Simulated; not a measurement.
**W: one candidate structure**

Where does W go from the start given, simple hexagonal type (P6/mmm, No. 191)?

Computed with an electronic-structure code (DFT PBE, scalar-relativistic, plane waves, PAW, unless a step's input says otherwise).

## (1) The structure to begin with

The structure is hexagonal, space group P6/mmm (No. 191). Conventional cell: a = 2.715 Å, b = 2.715 Å, c = 2.537 Å, α = 90.00°, β = 90.00°, γ = 120.00°. Around W (site symmetry 6/mmm) lie 8 W at 2.54 to 2.71 Å.

As a file:

```cif
data_structure
_symmetry_space_group_name_H-M 'P6/mmm'
_symmetry_Int_Tables_number 191
_cell_length_a 2.7149
_cell_length_b 2.7149
_cell_length_c 2.5368
_cell_angle_alpha 90.000
_cell_angle_beta 90.000
_cell_angle_gamma 120.000
_cell_volume 16.19
loop_
_atom_site_label
_atom_site_type_symbol
_atom_site_symmetry_multiplicity
_atom_site_Wyckoff_symbol
_atom_site_fract_x
_atom_site_fract_y
_atom_site_fract_z
_atom_site_occupancy
W1 W 1 a 0.00000 0.00000 0.00000 1
```

This is candidate A: simple hexagonal type (P6/mmm, No. 191).

## (2) A first look at the start (candidate A)

input.yaml

```yaml
crystal:
  lattice:
    - [2.7149412435, 0.0, 0.0]
    - [-1.3574706217, 2.3512080866, 0.0]
    - [0.0, 0.0, 2.5367732244]
  atoms:
    - { symbol: W, position: [0.0, 0.0, 0.0] }
basis:
  ecutwfc: 420
kpoints:
  mp_grid: { grid: [9, 9, 8] }
hamiltonian:
  xc: pbe
scf:
  occupations: { method: gaussian, width: 0.1 }
  lower_state_search: "off"
output:
  forces: true
  stress: true
  eigenvalues: true
```

Standard output, cut to the lines that bear on the results:

```text
[...]
SCF converged after 6 iterations
Free energy (F): -10383.545037 eV
[...]
E sigma→0 (E₀):  -10383.541708 eV
Entropy (-TS):   -0.006658 eV (-6.658 meV/atom)
Fermi energy:    21.922385 eV
[...]
--- Forces (eV/Å), atoms counted from 1 ---
  atom   1  W     -0.00000000    -0.00000000     0.00000000
[...]
--- Stress (GPa, compression-positive) ---
       19.926205      -0.000000       0.000000
       -0.000000      19.926205       0.000000
        0.000000       0.000000      26.768395
  P = ⅓ Tr σ = 22.2069 GPa (222.069 kbar)
--- Band table (eV; the first three rows and the last of 60) ---
  k-point 0: bands = ["-51.8845", "-15.4390", "-15.4390", "-15.4177", "12.6965", "17.1197", "21.1300", "21.1300", "27.5025", "27.5025", "34.6846"]
[...]
```

It took 1.3 s on 1 thread of an x86-64 CPU, shared host; peak memory 0.39 GiB.

From the probe: pressure 22.2 GPa, largest force 0.00 eV/Å, gap on this mesh none (metal). Stress or forces are large, so a loose relaxation on a coarse mesh comes first.

## (3) Rough relaxation on the coarse mesh (candidate A)

input.yaml, as its differences from that of step 2:

```diff
@@ -10,3 +10,3 @@
 kpoints:
-  mp_grid: { grid: [9, 9, 8] }
+  mp_grid: { grid: [9, 9, 6] }
 hamiltonian:
@@ -20 +20,6 @@
   eigenvalues: true
+relax:
+  adjacent_minimum: "off"
+  f_tol: 0.04
+  max_steps: 70
+  cell: { stress_tol: 0.4 }
```

Standard output:

```text
Warning: RAYON_NUM_THREADS=1 ignored (pool sized by the plan → 1); use --threads N
Engine: dft, x86_64-unknown-linux-gnu
Pseudopotentials: kind: paw
Pseudopotential: W, paw, valence charge 14, recommended cutoff 420 eV (normal), W.paw
Functional definition: PBE
  parameter kappa = 0.804
  parameter beta = 0.06672455060314922
  exchange = pbe_x(kappa = kappa, mu = beta*pi^2/3)
  correlation = pbe_c(beta = beta)
Crystal: 1 atoms, lattice volume = 16.193 Å³
Basis set: ecut = 420 eV, 327 PW (Γ), exchange–correlation on 40×40×36 points (8 copies of the dense FFT grid, shifted against one another)
Bands: 11, of which v1, the nominal top of the filled ones, is band 7 counted from 1 (6 counted from 0)
Symmetry: 24 space group operations
Space group: P6/mmm (ITA 191), of the structure as read, at distance tolerance 2.5e-5 Å
k-points: 48 of 486
Non-local potential: W, projectors of the file, l = 0: 3, l = 1: 2, l = 2: 2, l = 3: 1
PAW form: soft (Blöchl's): semilocal exchange-correlation on the pseudo side does not see the compensation charge
PAW one-centre angular grid: W, 590 points (default); XC on 64 Gauss nodes
Initial density: superposition of atomic densities (neutral atoms: chi_scale 0, normalization atom), corrected by the library's trained network
Initial wavefunctions: pseudopotential atomic-orbital guess
Functional: x = pbe(κ = 0.804, μ = 0.2195149727645171), c = pbe(β = 0.06672455060314922)
SCF iter   1: F=—  HF=-10383.676155 eV  |F-HF|=—  |Δ(HF+E_count)|=         —  Δρ=5.18e-3  dr2=2.17e-3  ethr=1.77e-3  ⟨swp⟩=5.0  Hψ=2840  notcnv=0
preconditioner: auto → none  [metal: Δε(μ)=0.014 eV  Ē_g=8.722 eV  σ=0.100 eV  W_gap=0.08  n_scr=2 (ndim 8)  ℏωp=22.6 eV  f_vac=0.000  D(μ)=1.34/eV (n_scr^D=20)  sad-step TF]
SCF iter   2: F=—  HF=-10383.675811 eV  |F-HF|=—  |Δ(HF+E_count)|=   3.44e-4  Δρ=3.16e-3  dr2=8.37e-4  ethr=1.55e-5  ⟨swp⟩=1.7  Hψ=977  notcnv=0
SCF iter   3: F=—  HF=-10383.675749 eV  |F-HF|=—  |Δ(HF+E_count)|=   6.16e-5  Δρ=4.70e-4  dr2=3.22e-5  ethr=5.98e-6  ⟨swp⟩=1.0  Hψ=526  notcnv=0
SCF iter   4: F=—  HF=-10383.675725 eV  |F-HF|=—  |Δ(HF+E_count)|=   2.39e-5  Δρ=1.63e-4  dr2=1.49e-6  ethr=2.30e-7  ⟨swp⟩=2.8  Hψ=824  notcnv=0
SCF iter   5: F=—  HF=-10383.675726 eV  |F-HF|=—  |Δ(HF+E_count)|=   3.66e-7  Δρ=5.43e-5  dr2=4.01e-7  ethr=1.06e-8  ⟨swp⟩=2.1  Hψ=840  notcnv=0
SCF iter   6: F=-10383.675725 eV  HF=-10383.675725 eV  |F-HF|=4.14e-8  |Δ(HF+E_count)|=   1.57e-7  Δρ=2.07e-5  dr2=5.01e-8  ethr=7.14e-10  ⟨swp⟩=2.8  Hψ=1955  notcnv=0
SCF 1 converged in 6 iterations: F = -10383.675725 eV  dr2 = 5.01e-8
relax step   1: F+E_penalty+E_count = -10383.67572543 eV  Δ(F+E_penalty+E_count) = +0.000e0 eV  max|allowed force component| = 0.000e0 eV/Å  Δτ_max = 0.0000 Å  P = +20.203 GPa  Ω = 16.193 Å³  (6 SCF iters, dr2 threshold 1.00e-7 eV, accepted)
Crystal: 1 atoms, lattice volume = 18.371 Å³
Basis set: ecut = 420 eV, 369 PW (Γ), exchange–correlation on 40×40×36 points (8 copies of the dense FFT grid, shifted against one another)
Initial density: handed on by an earlier stage of this run
Initial wavefunctions: those handed on with the density
iter 1 solved again at ethr=5.83e-5 eV; its pass at ethr=3.10e-3 eV (dr2=8.16e-3 eV) is discarded
SCF iter   1: F=—  HF=-10383.711969 eV  |F-HF|=—  |Δ(HF+E_count)|=         —  Δρ=7.37e-3  dr2=8.16e-3  ethr=5.83e-5  ⟨swp⟩=1.0  Hψ=3816  notcnv=0
preconditioner: auto → none  [metal: Δε(μ)=0.041 eV  Ē_g=7.627 eV  σ=0.100 eV  W_gap=0.22  n_scr=8 (ndim 8)  ℏωp=21.2 eV  f_vac=0.000  D(μ)=1.39/eV (n_scr^D=20)]
SCF iter   2: F=—  HF=-10383.710245 eV  |F-HF|=—  |Δ(HF+E_count)|=   1.72e-3  Δρ=2.66e-3  dr2=6.19e-4  ethr=5.83e-5  ⟨swp⟩=2.0  Hψ=624  notcnv=0
SCF iter   3: F=—  HF=-10383.710318 eV  |F-HF|=—  |Δ(HF+E_count)|=   7.31e-5  Δρ=8.02e-4  dr2=4.94e-5  ethr=4.42e-6  ⟨swp⟩=1.0  Hψ=528  notcnv=0
SCF iter   4: F=—  HF=-10383.710329 eV  |F-HF|=—  |Δ(HF+E_count)|=   1.11e-5  Δρ=6.24e-5  dr2=2.63e-7  ethr=3.53e-7  ⟨swp⟩=1.6  Hψ=624  notcnv=0
SCF iter   5: F=-10383.710329 eV  HF=-10383.710329 eV  |F-HF|=1.51e-8  |Δ(HF+E_count)|=   1.56e-7  Δρ=1.19e-5  dr2=2.14e-8  ethr=7.14e-10  ⟨swp⟩=5.7  Hψ=2494  notcnv=0
SCF 2 converged in 5 iterations: F = -10383.710329 eV  dr2 = 2.14e-8
relax step   2: F+E_penalty+E_count = -10383.71032905 eV  Δ(F+E_penalty+E_count) = -3.460e-2 eV  max|allowed force component| = 0.000e0 eV/Å  Δτ_max = 0.0000 Å  P = -11.712 GPa  Ω = 18.371 Å³  energy of the carried Pulay correction = -9.078e-4 eV  (5 SCF iters, dr2 threshold 1.00e-7 eV, accepted)
Crystal: 1 atoms, lattice volume = 17.506 Å³
Basis set: ecut = 420 eV, 333 PW (Γ), exchange–correlation on 40×40×36 points (8 copies of the dense FFT grid, shifted against one another)
iter 1 solved again at ethr=6.57e-6 eV; its pass at ethr=3.10e-3 eV (dr2=9.20e-4 eV) is discarded
SCF iter   1: F=—  HF=-10383.748440 eV  |F-HF|=—  |Δ(HF+E_count)|=         —  Δρ=2.83e-3  dr2=9.84e-4  ethr=6.57e-6  ⟨swp⟩=1.2  Hψ=3604  notcnv=0
preconditioner: auto → none  [metal: Δε(μ)=0.036 eV  Ē_g=8.008 eV  σ=0.100 eV  W_gap=0.20  n_scr=8 (ndim 8)  ℏωp=21.7 eV  f_vac=0.000  D(μ)=1.46/eV (n_scr^D=20)]
SCF iter   2: F=—  HF=-10383.748258 eV  |F-HF|=—  |Δ(HF+E_count)|=   1.82e-4  Δρ=1.02e-3  dr2=7.55e-5  ethr=6.57e-6  ⟨swp⟩=1.8  Hψ=625  notcnv=0
SCF iter   3: F=—  HF=-10383.748262 eV  |F-HF|=—  |Δ(HF+E_count)|=   3.89e-6  Δρ=3.24e-4  dr2=6.88e-6  ethr=5.40e-7  ⟨swp⟩=1.0  Hψ=528  notcnv=0
SCF iter   4: F=-10383.748265 eV  HF=-10383.748265 eV  |F-HF|=9.02e-10  |Δ(HF+E_count)|=   2.61e-6  Δρ=1.83e-5  dr2=2.70e-8  ethr=7.14e-10  ⟨swp⟩=4.2  Hψ=2270  notcnv=0
SCF 3 converged in 4 iterations: F = -10383.748265 eV  dr2 = 2.70e-8
relax step   3: F+E_penalty+E_count = -10383.74826491 eV  Δ(F+E_penalty+E_count) = -3.794e-2 eV  max|allowed force component| = 0.000e0 eV/Å  Δτ_max = 0.0000 Å  P = -1.302 GPa  Ω = 17.506 Å³  energy of the carried Pulay correction = -5.621e-4 eV  (4 SCF iters, dr2 threshold 1.00e-7 eV, accepted)
Crystal: 1 atoms, lattice volume = 17.412 Å³
iter 1 solved again at ethr=6.82e-7 eV; its pass at ethr=3.10e-3 eV (dr2=9.55e-5 eV) is discarded
SCF iter   1: F=—  HF=-10383.748841 eV  |F-HF|=—  |Δ(HF+E_count)|=         —  Δρ=8.75e-4  dr2=1.29e-4  ethr=6.82e-7  ⟨swp⟩=2.0  Hψ=3506  notcnv=0
preconditioner: auto → none  [metal: Δε(μ)=0.007 eV  Ē_g=8.059 eV  σ=0.100 eV  W_gap=0.04  n_scr=8 (ndim 8)  ℏωp=21.8 eV  f_vac=0.000  D(μ)=1.44/eV (n_scr^D=20)]
SCF iter   2: F=—  HF=-10383.748798 eV  |F-HF|=—  |Δ(HF+E_count)|=   4.27e-5  Δρ=1.70e-4  dr2=2.20e-6  ethr=6.82e-7  ⟨swp⟩=2.4  Hψ=772  notcnv=0
SCF iter   3: F=—  HF=-10383.748791 eV  |F-HF|=—  |Δ(HF+E_count)|=   6.49e-6  Δρ=6.65e-5  dr2=2.54e-7  ethr=7.14e-10  ⟨swp⟩=5.8  Hψ=2568  notcnv=0
SCF iter   4: F=-10383.748792 eV  HF=-10383.748792 eV  |F-HF|=9.73e-10  |Δ(HF+E_count)|=   1.27e-7  Δρ=4.80e-6  dr2=2.84e-9  ethr=7.14e-10  ⟨swp⟩=4.0  Hψ=1543  notcnv=0
SCF 4 converged in 4 iterations: F = -10383.748792 eV  dr2 = 2.84e-9
relax step   4: F+E_penalty+E_count = -10383.74879159 eV  Δ(F+E_penalty+E_count) = -5.267e-4 eV  max|allowed force component| = 0.000e0 eV/Å  Δτ_max = 0.0000 Å  P = +0.009 GPa  Ω = 17.412 Å³  energy of the carried Pulay correction = -5.255e-4 eV  (4 SCF iters, dr2 threshold 1.00e-7 eV, accepted)
Initial wavefunctions: pseudopotential atomic-orbital guess (no wavefunctions were taken with the density)
iter 1 solved again at ethr=5.02e-8 eV; its pass at ethr=3.10e-3 eV (dr2=7.03e-6 eV) is discarded
SCF iter   1: F=—  HF=-10383.749262 eV  |F-HF|=—  |Δ(HF+E_count)|=         —  Δρ=3.66e-4  dr2=1.25e-6  ethr=5.02e-8  ⟨swp⟩=3.0  Hψ=4273  notcnv=0
preconditioner: auto → none  [metal: Δε(μ)=0.036 eV  Ē_g=8.055 eV  σ=0.100 eV  W_gap=0.20  n_scr=8 (ndim 8)  ℏωp=21.8 eV  f_vac=0.000  D(μ)=1.45/eV (n_scr^D=20)]
SCF iter   2: F=—  HF=-10383.749281 eV  |F-HF|=—  |Δ(HF+E_count)|=   1.96e-5  Δρ=1.82e-4  dr2=2.77e-7  ethr=8.92e-9  ⟨swp⟩=1.0  Hψ=537  notcnv=0
SCF iter   3: F=—  HF=-10383.749290 eV  |F-HF|=—  |Δ(HF+E_count)|=   8.25e-6  Δρ=1.14e-5  dr2=6.50e-9  ethr=1.98e-9  ⟨swp⟩=2.0  Hψ=864  notcnv=0
SCF iter   4: F=-10383.749290 eV  HF=-10383.749290 eV  |F-HF|=1.09e-9  |Δ(HF+E_count)|=   2.43e-8  Δρ=2.60e-6  dr2=1.70e-10  ethr=4.57e-12  ⟨swp⟩=5.0  Hψ=1858  notcnv=0
SCF 5 converged in 4 iterations: F = -10383.749290 eV  dr2 = 1.70e-10
relax step   5: F+E_penalty+E_count = -10383.74928965 eV  Δ(F+E_penalty+E_count) = -4.981e-4 eV  max|allowed force component| = 0.000e0 eV/Å  Δτ_max = 0.0000 Å  P = -0.003 GPa  Ω = 17.412 Å³  stress off target by 1.10e-2 GPa  SCF on the basis re-selected at this cell (its energy is not comparable with the rows above)  (4 SCF iters)
basis re-selected at this cell: Δ(F+E_penalty+E_count) = -4.981e-4 eV, ΔP = -0.012 GPa vs the last step (what re-selecting the basis moved, of the pressure what is left beyond the Pulay correction that the steps carried, after the strain that the cell walked since its last selection, with what the two solves' SCF thresholds leave and, on support functions, any second-order correction that the steps lacked; it is no measure of the basis error at this ecutwfc). This SCF's stress stands 1.10e-2 GPa from its target on what of the cell is left free (relax.cell.stress_tol is 4.00e-1 GPa) and its largest allowed force component is 0.00e0 eV/Å (relax.f_tol is 4.00e-2 eV/Å): within both
SCF converged after 4 iterations
Free energy (F): -10383.749290 eV
Harris-Foulkes:  -10383.749290 eV  (|F-HF|=1.09e-9)
Internal energy: -10383.742019 eV  (E = F + TS)
E sigma→0 (E₀):  -10383.745654 eV
Entropy (-TS):   -0.007271 eV (-7.271 meV/atom)
Fermi energy:    20.138381 eV
--- Per-component energies (eV) ---
  E_band       = -111.476703
  E_kinetic    = 448.797060
  E_local      = -697.333054  (includes V_loc(G=0)·N_el)
  E_nonlocal   = 2.253691
  E_hartree    = 248.752926
  E_xc         = -265.927912
  E_vxc        = -237.509020  (∫ρ·V_xc dr)
  E_paw        = -8562.765121  (= ΣΔE_a)
  E_vpaw       = -125.191180  (= ΣTr[D̂ρ^β])
  E_aug_tail   = -0.000057  (compensation charges beyond the density's cutoff)
  E_ewald      = -1557.519552
  E_smearing   = -0.007271  (= −TS)
  E_closure    = 0.000000  (closes the sum)
  Σ components = -10383.749290   (vs F -10383.749290, Δ=0.00e0)
--- Forces (eV/Å), atoms counted from 1 ---
  atom   1  W     -0.00000000     0.00000000     0.00000000
  max |Σ_I F_I| component: 5.14e-33 eV/Å
--- Stress (GPa, compression-positive) ---
        0.001186      -0.000000       0.000000
       -0.000000       0.001186       0.000000
        0.000000       0.000000      -0.011020
  P = ⅓ Tr σ = -0.0029 GPa (-0.029 kbar)
--- Band table (eV; the first three rows and the last of 48) ---
  k-point 0: bands = ["-53.7375", "-17.4061", "-17.4061", "-17.3703", "11.3187", "15.7345", "19.4651", "19.4651", "25.2183", "25.2183", "32.7767"]
  k-point 1: bands = ["-53.7074", "-17.7696", "-17.3719", "-17.3719", "12.1760", "16.7620", "19.6831", "19.6831", "23.9484", "23.9484", "32.0426"]
  k-point 2: bands = ["-53.6466", "-18.5154", "-17.3028", "-17.3028", "13.9118", "18.8921", "20.1564", "20.1564", "22.0378", "22.0378", "29.4933"]
  k-point 47: bands = ["-53.5113", "-18.6453", "-18.0008", "-18.0008", "16.2844", "16.2844", "20.1033", "20.1033", "26.1762", "29.5594", "34.7017"]
--- Relaxed structure (4 steps of the walk, 4 accepted, 1 SCFs on fresh bases) ---
  F+E_penalty+E_count = -10383.74928965 eV   max|allowed force component| = 0.000e0 eV/Å   (the final SCF, on the basis selected at the relaxed cell)
  cell:  # Å, volume = 17.4122 Å³
    - [2.7880642897734966, -2.9644998518612566e-11, 0.0]
    - [-1.394032144861075, 2.4145345023428892, 0.0]
    - [0.0, 0.0, 2.586533211011971]
  atoms:
    - { symbol: W, position: [0.0, 0.0, 0.0] }
```

Run time: 6.3 s. Hardware: 1 thread of an x86-64 CPU, shared host; peak memory 0.41 GiB.

Relaxation path:

```csv
step,energy from step 1 (eV/cell),largest force component (eV/Å),pressure (GPa),volume (Å³)
1,0.0000,0.0000,20.20,16.19
2,-0.0346,0.0000,-11.71,18.37
3,-0.0725,0.0000,-1.30,17.51
4,-0.0731,0.0000,0.01,17.41
5,-0.0736,0.0000,0.00,17.41
```

Step 1 is the start. Step 5 repeats the geometry before it on a plane-wave basis chosen anew for that cell, so its energy need not be comparable with the rows above.

|  | before | after | change |
| --- | --- | --- | --- |
| a (Å) | 2.715 | 2.788 | +2.7 % |
| b (Å) | 2.715 | 2.788 | +2.7 % |
| c (Å) | 2.537 | 2.587 | +2.0 % |
| volume (Å³/atom) | 16.19 | 17.41 | +7.5 % |
| shortest distance (Å) | 2.537 | 2.587 | +2.0 % |
| space group (0.01 Å) | P6/mmm | P6/mmm | same |

The run keeps the 24 symmetry operations of the start, so it could not have lowered the symmetry.

(Part 1 of 2 ends here.)
